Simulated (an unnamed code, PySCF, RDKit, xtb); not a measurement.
# Solving C2H2LiNaSi, step by step, part 2 of 2

Task: start from the formula C2H2LiNaSi, draw up candidate structures, narrow them down in stages, and characterise the one that lies lowest at 298.15 K.

xtb, the unnamed code and PySCF; isolated molecules. The steps go on from the part before.

### Step 11. c627a at CCSD(T)/def2-TZVP

Input file input.yaml:

```yaml
crystal:
  periodic: [false, false, false]
  atoms:
    - {symbol: C, position_ang: [-1.558925, 1.603783, 1.950713]}
    - {symbol: C, position_ang: [-0.380135, 1.293013, 1.594090]}
    - {symbol: Li, position_ang: [-0.567540, 3.276889, 1.192641]}
    - {symbol: Na, position_ang: [-1.547140, -0.643222, 2.479221]}
    - {symbol: Si, position_ang: [1.333780, 1.623959, 0.890160]}
    - {symbol: H, position_ang: [2.274046, 1.088087, 1.953660]}
    - {symbol: H, position_ang: [1.488663, 0.578324, -0.198388]}
basis:
  gaussian:
    orbitals: def2-TZVP
correlation:
  method: ccsd_t
  frozen_orbitals: {Si: 5, C: 1, Li: 0, Na: 1, H: 0}
```

On the command line:

```bash
$ dft run input.yaml --threads 2 --pin off --max-ram 4350MiB --events-out events.jsonl --progress --plain --runs-dir runs
```

The program printed, cut to the lines that bear on the results:

```text
Warning: RAYON_NUM_THREADS=2 ignored (pool sized by the plan → 2); use --threads N
Functional definition: HF
  name "HF"
[...]
1149 factors; integrals over basis functions are off by at most 8.8e-4 eV
[...]
mean field -14561.25716638 eV, -535.1163308897 hartree, gradient 2.2e-6 eV, S^2 0.000000; 0 other end points of the search recorded, 0 dependent functions left out
8 core orbitals not correlated: weight in the atoms' cores, before any rotation towards them, 1.000 or more for the frozen orbitals, at most 0.000 for the correlated occupied ones
reference -14561.25716638 eV, -535.1163308897 hartree; 13, 13 occupied and 136, 136 virtual orbitals, 1149 factors
second order -17.24866028 eV of doubles, -0.00000000 eV of singles
cycle   1  -17.52928016 eV  change   -2.8e-1 eV  update   1.1e-1
[...]
cycle  11  -18.12774509 eV  change    1.3e-5 eV  update   1.9e-5
perturbative correction -0.79156396 eV, -0.0290894391 hartree
Total energy: -14580.17647543 eV, -535.8116026736 hartree
```

Run time: 26 s. Hardware: 2 threads of Arm Neoverse V2, shared host; peak memory 1.3 GiB.

### Step 12. Putting it together

Energies in kcal/mol from c627a; G adds the thermal terms to the CCSD(T)/def2-TZVP energy.

```csv
label,SMILES,spin,"r2SCAN-D4/def2-SVP, relaxed",HF/def2-TZVP,MP2/def2-TZVP,CCSD(T)/def2-TZVP,G,share at equilibrium,T1
c627a,[Na]1[C]2[Li]3[SiH2][C]132 ‡,singlet,0.0,0.0,0.0,0.0,0.0,99.9 %,0.014
c081ar,[CH2]1[Li]2[Si]3[Na][C]123 ‡,singlet,-6.5,12.2,-2.9,-0.3,4.2,0.1 %,0.019
```

‡ marks the bonded skeleton alone, with all bonds drawn single: no Lewis structure was assigned that passes a check against the bond lengths.

Lowest found: c627a, `[Na]1[C]2[Li]3[SiH2][C]132` ‡, a singlet of point group Cs. Bond lengths: C1–C2 1.270 Å, C1–Li3 2.087 Å, C2–Li3 2.033 Å, C1–Na4 2.308 Å, C2–Na4 2.428 Å, C2–Si5 1.882 Å, Li3–Si5 2.537 Å, Si5–H6 1.517 Å, Si5–H7 1.517 Å. Some angles: C1–C2–Li3 74.4°, C1–C2–Na4 69.3°, C1–C2–Si5 155.1°, Li3–C2–Na4 143.7°, Li3–C2–Si5 80.7°, Na4–C2–Si5 135.6°, C2–C1–Li3 69.7°, C2–C1–Na4 79.7°, Li3–C1–Na4 149.4°, C1–Li3–C2 35.9°.

```xyz
7

C    -1.5589    1.6038    1.9507
C    -0.3801    1.2930    1.5941
Li   -0.5675    3.2769    1.1926
Na   -1.5471   -0.6432    2.4792
Si    1.3338    1.6240    0.8902
H     2.2740    1.0881    1.9537
H     1.4887    0.5783   -0.1984
```

‡ marks the bonded skeleton alone, with all bonds drawn single: no Lewis structure was assigned that passes a check against the bond lengths.

### Step 13. Density, orbitals and dipole (PBE0/def2-TZVPD)

Changes to input.yaml since step 11:

```diff
@@ -12,5 +12,5 @@
   gaussian:
-    orbitals: def2-TZVP
-correlation:
-  method: ccsd_t
-  frozen_orbitals: {Si: 5, C: 1, Li: 0, Na: 1, H: 0}
+    orbitals: def2-TZVPD
+hamiltonian:
+  xc: {name: PBE0}
+output: {forces: true, orbitals: {seedname: orbitals}}
```

On the command line:

```bash
$ dft run input.yaml --threads 2 --pin off --max-ram 4350MiB --events-out events.jsonl --progress --plain --runs-dir runs
```

The program printed, cut to the lines that bear on the results:

```text
Warning: RAYON_NUM_THREADS=2 ignored (pool sized by the plan → 2); use --threads N
Functional definition: PBE0
  name "PBE0"
[...]
1241 factors; their error is unknown
[...]
mean field -14595.14364600 eV, -536.3616360469 hartree, gradient 2.0e-5 eV, S^2 0.000000; 0 other end points of the search recorded, 0 dependent functions left out
[...]
reference -14595.14370546 eV, -536.3616382318 hartree; 21, 21 occupied and 166, 166 virtual orbitals, 1241 factors
[...]
Atom 2 at    -0.567540     3.276889     1.192641 Å, force     0.073754    -0.077423    -0.008624 eV/Å
Atom 3 at    -1.547140    -0.643222     2.479221 Å, force     0.003800     0.067648    -0.017445 eV/Å
Atom 4 at     1.333780     1.623959     0.890160 Å, force    -0.062896    -0.059473     0.037146 eV/Å
Atom 5 at     2.274046     1.088087     1.953660 Å, force    -0.103629     0.043225    -0.087363 eV/Å
Atom 6 at     1.488663     0.578324    -0.198388 Å, force    -0.033138     0.088995     0.105932 eV/Å
Dipole moment:    -0.958089    -0.814910     0.543140 e Å
```

Wall time 4.8 s (2 threads of Arm Neoverse V2, shared host).

### Step 14. Frequencies after a tight-binding relaxation (GFN2-xTB)

Input file start.xyz:

```xyz
7
c627a
C     -1.558925     1.603783     1.950713
C     -0.380135     1.293013     1.594090
Li    -0.567540     3.276889     1.192641
Na    -1.547140    -0.643222     2.479221
Si     1.333780     1.623959     0.890160
H      2.274046     1.088087     1.953660
H      1.488663     0.578324    -0.198388
```

On the command line:

```bash
$ xtb start.xyz --gfn 2 --ohess tight
```

The program printed, cut to the lines that bear on the results:

```text
[...]
         ::                     SUMMARY                     ::
         :::::::::::::::::::::::::::::::::::::::::::::::::::::
         :: total energy              -7.377334036897 Eh    ::
         :: gradient norm              0.000093926944 Eh/a0 ::
         :: HOMO-LUMO gap              1.299212873406 eV    ::
         ::.................................................::
         :: SCC energy                -7.504445161098 Eh    ::
         :: -> isotropic ES            0.060035346432 Eh    ::
         :: -> anisotropic ES          0.008162215495 Eh    ::
         :: -> anisotropic XC          0.001293745927 Eh    ::
         :: -> dispersion             -0.004392065136 Eh    ::
         :: repulsion energy           0.127111124201 Eh    ::
         :: add. restraining           0.000000000000 Eh    ::
         :: total charge              -0.000000000000 e     ::
         :::::::::::::::::::::::::::::::::::::::::::::::::::::
[...]
          | TOTAL ENERGY               -7.377334036875 Eh   |
          | TOTAL ENTHALPY             -7.345405006593 Eh   |
          | TOTAL FREE ENERGY          -7.385565477595 Eh   |
          | GRADIENT NORM               0.000094084330 Eh/α |
[...]
```

### Step 15. Electronic excitations (TD-PBE0/def2-SVPD)

An in-house driver calls PySCF's response routines at TD-PBE0/def2-SVPD; it has no typed input.

The program printed:

```text
coarse grid: 7736 points
cycle   1  E = -535.9826477775  dE =  1.854e-01  |g| = 4.666e-01  |ddm| = 3.596e+00
cycle   2  E = -535.8571939726  dE =  1.255e-01  |g| = 7.427e-01  |ddm| = 2.852e+00
cycle   3  E = -536.0602695132  dE = -2.031e-01  |g| = 9.308e-02  |ddm| = 1.898e+00
cycle   4  E = -536.0605551459  dE = -2.856e-04  |g| = 1.003e-01  |ddm| = 2.309e-01
cycle   5  E = -536.0632394312  dE = -2.684e-03  |g| = 1.368e-02  |ddm| = 1.128e-01
cycle   6  E = -536.0633182744  dE = -7.884e-05  |g| = 1.805e-03  |ddm| = 2.866e-02
cycle   7  E = -536.0633196204  dE = -1.346e-06  |g| = 4.912e-04  |ddm| = 4.696e-03
final grid: 67248 points
cycle   8  E = -536.1176630598  dE = -3.167e-05  |g| = 5.318e-03  |ddm| = 9.066e-02
cycle   9  E = -536.1176545176  dE =  8.542e-06  |g| = 7.113e-03  |ddm| = 2.676e-02
cycle  10  E = -536.1176726717  dE = -1.815e-05  |g| = 7.025e-04  |ddm| = 1.504e-02
cycle  11  E = -536.1176728013  dE = -1.296e-07  |g| = 4.428e-04  |ddm| = 1.541e-03
cycle  12  E = -536.1176728523  dE = -5.100e-08  |g| = 1.057e-04  |ddm| = 6.049e-04
cycle  13  E = -536.1176728558  dE = -3.563e-09  |g| = 1.818e-05  |ddm| = 2.368e-04
cycle  14  E = -536.1176728560  dE = -1.603e-10  |g| = 2.089e-06  |ddm| = 4.630e-05
converged SCF energy = -536.1176728560

Static polarisability (au): isotropic 94.610, principal 67.001 92.756 124.072

Singlet excitations
state   eV       nm        f      main configurations
  1   2.3259    533.1   0.00955   H->L 0.99
  2   3.0186    410.7   0.09486   H->L+1 0.98
  3   3.9238    316.0   0.00124   H->L+2 0.97
  4   4.0386    307.0   0.04835   H->L+3 0.96
  5   4.1700    297.3   0.00115   H-1->L 0.96
  6   4.2345    292.8   0.04895   H->L+5 0.96
  7   4.2495    291.8   0.07488   H-2->L 0.96
  8   4.5224    274.2   0.05884   H->L+4 0.87

Triplet excitations (Tamm-Dancoff, eV): 2.2765 2.6961 3.3749
```

The roots found:

```
excited state  energy (eV)  strength
            1        2.326    0.0095
            2        3.019    0.0949
            3        3.924    0.0012
            4        4.039    0.0483
            5        4.170    0.0011
            6        4.234    0.0490
            7        4.250    0.0749
            8        4.522    0.0588
```

### Step 16. NMR shieldings (GIAO PBE0/pcSseg-1)

An in-house driver calls PySCF's response routines at GIAO PBE0/pcSseg-1; it has no typed input.

The program printed:

```text
coarse grid: 7736 points
cycle   1  E = -536.1952301525  dE =  2.055e-01  |g| = 4.829e-01  |ddm| = 2.480e+00
cycle   2  E = -536.0742447981  dE =  1.210e-01  |g| = 7.534e-01  |ddm| = 1.520e+00
cycle   3  E = -536.2736971719  dE = -1.995e-01  |g| = 9.898e-02  |ddm| = 9.857e-01
cycle   4  E = -536.2742662698  dE = -5.691e-04  |g| = 1.014e-01  |ddm| = 1.840e-01
cycle   5  E = -536.2769368934  dE = -2.671e-03  |g| = 1.379e-02  |ddm| = 8.361e-02
cycle   6  E = -536.2770094083  dE = -7.251e-05  |g| = 2.477e-03  |ddm| = 2.371e-02
cycle   7  E = -536.2770108812  dE = -1.473e-06  |g| = 3.123e-04  |ddm| = 3.274e-03
final grid: 67248 points
cycle   8  E = -536.2964148070  dE = -3.418e-05  |g| = 6.154e-03  |ddm| = 2.085e-02
cycle   9  E = -536.2964067993  dE =  8.008e-06  |g| = 7.594e-03  |ddm| = 1.542e-02
cycle  10  E = -536.2964250278  dE = -1.823e-05  |g| = 9.284e-04  |ddm| = 9.745e-03
cycle  11  E = -536.2964252396  dE = -2.118e-07  |g| = 4.455e-04  |ddm| = 1.350e-03
cycle  12  E = -536.2964252903  dE = -5.070e-08  |g| = 1.264e-04  |ddm| = 4.595e-04
cycle  13  E = -536.2964252944  dE = -4.056e-09  |g| = 1.522e-05  |ddm| = 1.268e-04
cycle  14  E = -536.2964252945  dE = -9.845e-11  |g| = 3.803e-06  |ddm| = 3.462e-05
converged SCF energy = -536.2964252945

GIAO shielding tensors (ppm)
atom      isotropic    diamagn.    paramagn.     s11        s22        s33       span
  0 C      -42.308     262.472    -304.780   -167.164   -141.669    181.910    349.074
  1 C       26.556     268.906    -242.350   -124.532    -71.218    275.419    399.951
  2 Li      85.137     101.167     -16.029     77.841     84.202     93.369     15.528
  3 Na     564.266     629.708     -65.442    526.129    551.545    615.123     88.994
  4 Si     492.404     879.692    -387.288    481.092    484.051    512.068     30.977
  5 H       27.943      28.646      -0.703     24.092     27.538     32.198      8.106
  6 H       27.943      29.478      -1.535     24.092     27.538     32.198      8.106
```

Isotropic shieldings (absolute, not shifts):

| atoms | shielding (ppm) |
| --- | --- |
| C1 | -42.3 |
| C2 | 26.6 |
| Li3 | 85.1 |
| Na4 | 564.3 |
| Si5 | 492.4 |
| H6 | 27.94 |
| H7 | 27.94 |

### Step 17. The cation at the same geometry (PBE0/def2-TZVPD)

Input file input.yaml:

```yaml
basis:
  gaussian: {orbitals: def2-TZVPD}
crystal:
  periodic: [false, false, false]
  atoms:
    - symbol: C
      position_ang: [-1.558925, 1.603783, 1.950713]
    - symbol: C
      position_ang: [-0.380135, 1.293013, 1.594090]
    - symbol: Li
      position_ang: [-0.567540, 3.276889, 1.192641]
    - symbol: Na
      position_ang: [-1.547140, -0.643222, 2.479221]
    - symbol: Si
      position_ang: [1.333780, 1.623959, 0.890160]
    - symbol: H
      position_ang: [2.274046, 1.088087, 1.953660]
    - symbol: H
      position_ang: [1.488663, 0.578324, -0.198388]
total_charge: 1
magnetization: {spin_polarized: true, initial_magnetization: 1}
hamiltonian: {xc: pbe0}
```

On the command line:

```bash
$ dft run input.yaml --threads 2 --pin off --max-ram 4350MiB --events-out events.jsonl --progress --plain --runs-dir runs
```

The program printed, cut to the lines that bear on the results:

```text
Warning: RAYON_NUM_THREADS=2 ignored (pool sized by the plan → 2); use --threads N
[... 2 set-up lines as earlier in the session ...]
[...]
1241 factors; their error is unknown
[...]
mean field -14588.83910665 eV, -536.1299484992 hartree, gradient 6.6e-5 eV, S^2 0.758605; 0 other end points of the search recorded, 0 dependent functions left out
reference -14588.83914994 eV, -536.1299500900 hartree; 21, 20 occupied and 166, 167 virtual orbitals, 1241 factors
Total energy: -14588.83914994 eV, -536.1299500900 hartree
```

Wall time 7.2 s (2 threads of Arm Neoverse V2, shared host); peak memory 0.56 GiB.

Difference from the parent: 6.30 eV.

### Step 18. The anion at the same geometry (PBE0/def2-TZVPD)

Input file input.yaml:

```yaml
crystal:
  periodic: [false, false, false]
  atoms:
    - {symbol: C, position_ang: [-1.558925, 1.603783, 1.950713]}
    - {symbol: C, position_ang: [-0.380135, 1.293013, 1.594090]}
    - {symbol: Li, position_ang: [-0.567540, 3.276889, 1.192641]}
    - {symbol: Na, position_ang: [-1.547140, -0.643222, 2.479221]}
    - {symbol: Si, position_ang: [1.333780, 1.623959, 0.890160]}
    - {symbol: H, position_ang: [2.274046, 1.088087, 1.953660]}
    - {symbol: H, position_ang: [1.488663, 0.578324, -0.198388]}
basis:
  gaussian:
    orbitals: def2-TZVPD
hamiltonian:
  xc: {name: PBE0}
scf:
  lower_state_search: "off"
total_charge: -1
magnetization:
  spin_polarized: true
  initial_magnetization: 1
```

On the command line:

```bash
$ dft run input.yaml --threads 2 --pin off --max-ram 4350MiB --events-out events.jsonl --progress --plain --runs-dir runs
```

The program printed, cut to the lines that bear on the results:

```text
Warning: RAYON_NUM_THREADS=2 ignored (pool sized by the plan → 2); use --threads N
[... 2 set-up lines as earlier in the session ...]
[...]
1241 factors; their error is unknown
[...]
mean field -14595.77017824 eV, -536.3846606820 hartree, gradient 6.2e-6 eV, S^2 0.750088; 0 other end points of the search recorded, 0 dependent functions left out
reference -14595.77025935 eV, -536.3846636626 hartree; 22, 21 occupied and 165, 166 virtual orbitals, 1241 factors
Total energy: -14595.77025935 eV, -536.3846636626 hartree
Checks for a lower state left out: stability, starts, cluster_reference, orbital_swaps, neighbouring_geometries, increment
```

Run time: 4.8 s. Hardware: 2 threads of Arm Neoverse V2, shared host; peak memory 0.49 GiB.

Parent less the species with the added electron: 0.63 eV.

### Step 19. The triplet at the same geometry (PBE0/def2-TZVPD)

Changes to input.yaml since step 18:

```diff
@@ -11,11 +11,4 @@
 basis:
-  gaussian:
-    orbitals: def2-TZVPD
-hamiltonian:
-  xc: {name: PBE0}
-scf:
-  lower_state_search: "off"
-total_charge: -1
-magnetization:
-  spin_polarized: true
-  initial_magnetization: 1
+  gaussian: {orbitals: def2-TZVPD}
+magnetization: {spin_polarized: true, initial_magnetization: 2}
+hamiltonian: {xc: {name: PBE0}}
```

On the command line:

```bash
$ dft run input.yaml --threads 2 --pin off --max-ram 4350MiB --events-out events.jsonl --progress --plain --runs-dir runs
```

The program printed, cut to the lines that bear on the results:

```text
Warning: RAYON_NUM_THREADS=2 ignored (pool sized by the plan → 2); use --threads N
[... 2 set-up lines as earlier in the session ...]
[...]
1241 factors; their error is unknown
[...]
mean field -14592.63468124 eV, -536.2694332927 hartree, gradient 1.9e-5 eV, S^2 2.010690; 7 other end points of the search recorded, 0 dependent functions left out
reference -14592.63473425 eV, -536.2694352407 hartree; 22, 20 occupied and 165, 167 virtual orbitals, 1241 factors
Total energy: -14592.63473425 eV, -536.2694352407 hartree
```

Run time: 21 s. Hardware: 2 threads of Arm Neoverse V2, shared host; peak memory 0.66 GiB.

It lies 2.51 eV above the singlet.

### Step 20. Stability of the closed-shell solution (PBE0/def2-SVP)

Input file calc.py:

```python
# C2H2LiNaSi
from pyscf import gto, dft

mol = gto.M(
    atom='''
C       -1.558925       1.603783       1.950713
C       -0.380135       1.293013       1.594090
Li      -0.567540       3.276889       1.192641
Na      -1.547140      -0.643222       2.479221
Si       1.333780       1.623959       0.890160
H        2.274046       1.088087       1.953660
H        1.488663       0.578324      -0.198388
''',
    verbose=3,
    basis='def2-svp',
    max_memory=3100,
)

mf = dft.RKS(mol, xc='pbe0')
mf = mf.density_fit(auxbasis='def2-universal-jkfit')
mf.max_cycle = 100
mf.grids.level = 3
mf.kernel()
if not mf.converged:
    mf = mf.newton().run(mf.mo_coeff, mf.mo_occ)

etot = mf.e_tot
print('Final energy', etot)
mo_i, mo_e, stable_i, stable_e = mf.stability(internal=True, external=True, return_status=True)
print('stable: internal', stable_i, 'external', stable_e)
```

On the command line:

```bash
$ OMP_NUM_THREADS=2 python calc.py
```

The program printed:

```text
converged SCF energy = -536.110004953614
Final energy -536.1100049536142
<class 'pyscf.df.df_jk.DFRKS'> wavefunction is stable in the internal stability analysis
<class 'pyscf.df.df_jk.DFRKS'> wavefunction is stable in the real -> complex stability analysis
<class 'pyscf.df.df_jk.DFRKS'> wavefunction is stable in the RHF/RKS -> UHF/UKS stability analysis
stable: internal True external True
```

### Step 21. What came out

What follows sums up all 2 parts.

```
                                                     quantity                                                                                value
                                       lowest structure found                                            [Na]1[C]2[Li]3[SiH2][C]132 ‡, singlet, Cs
                                                next finalist                      [CH2]1[Li]2[Si]3[Na][C]123 ‡, singlet, 4.2 kcal/mol higher in G
                    share at equilibrium, among the finalists                                                                               99.9 %
                                                       funnel  36 starts, 33 minima at GFN2-xTB, 20 screening runs, 3 rescued, 3 relaxed, 2 ranked
harmonic wavenumbers, lowest and highest (r2SCAN-D4/def2-SVP)                                                                     52 and 2084 cm⁻¹
                          rotational constants, same geometry                                                        0.2504, 0.07406, 0.05825 cm⁻¹
                              dipole moment (PBE0/def2-TZVPD)                                                                               6.58 D
                                HOMO energy (PBE0/def2-TZVPD)                                                                             -4.51 eV
                                LUMO energy (PBE0/def2-TZVPD)                                                                             -1.44 eV
                              HOMO–LUMO gap (PBE0/def2-TZVPD)                                                                              3.07 eV
                        lowest excitation (TD-PBE0/def2-SVPD)                                                                  2.33 eV (f = 0.010)
                 strongest of the states computed, same level                                                                  3.02 eV (f = 0.095)
          lowest triplet excitation, same level, Tamm-Dancoff                                                                              2.28 eV
                                   vertical ionisation energy                                                                              6.30 eV
                                   vertical electron affinity                                                                              0.63 eV
                                vertical triplet less singlet                                                                             +2.51 eV
```

What this shows: `[Na]1[C]2[Li]3[SiH2][C]132` ‡ comes out lowest. The margin of 4.2 kcal/mol over the next finalist is beyond the usual error of the last level; it says nothing of structures that weren't ranked. The thermal terms turn the order: in electronic energy alone `[CH2]1[Li]2[Si]3[Na][C]123` ‡ is lowest. HF/def2-TZVP already puts its bonding pattern lowest among the structures in one piece; r2SCAN-D4/def2-SVP, relaxed and MP2/def2-TZVP favour the singlet [CH2]1[Li]2[Si]3[Na][C]123 ‡. One minimum inside the window was never screened. Lowest found is not proven lowest: the search is finite, and each finalist counts with one conformer. Patterns outside the rules of the enumeration were met only by chance. Bonds to the alkali or alkaline-earth atom are largely ionic, and its place along soft bends is ill-defined.

‡ marks the bonded skeleton alone, with all bonds drawn single: no Lewis structure was assigned that passes a check against the bond lengths.
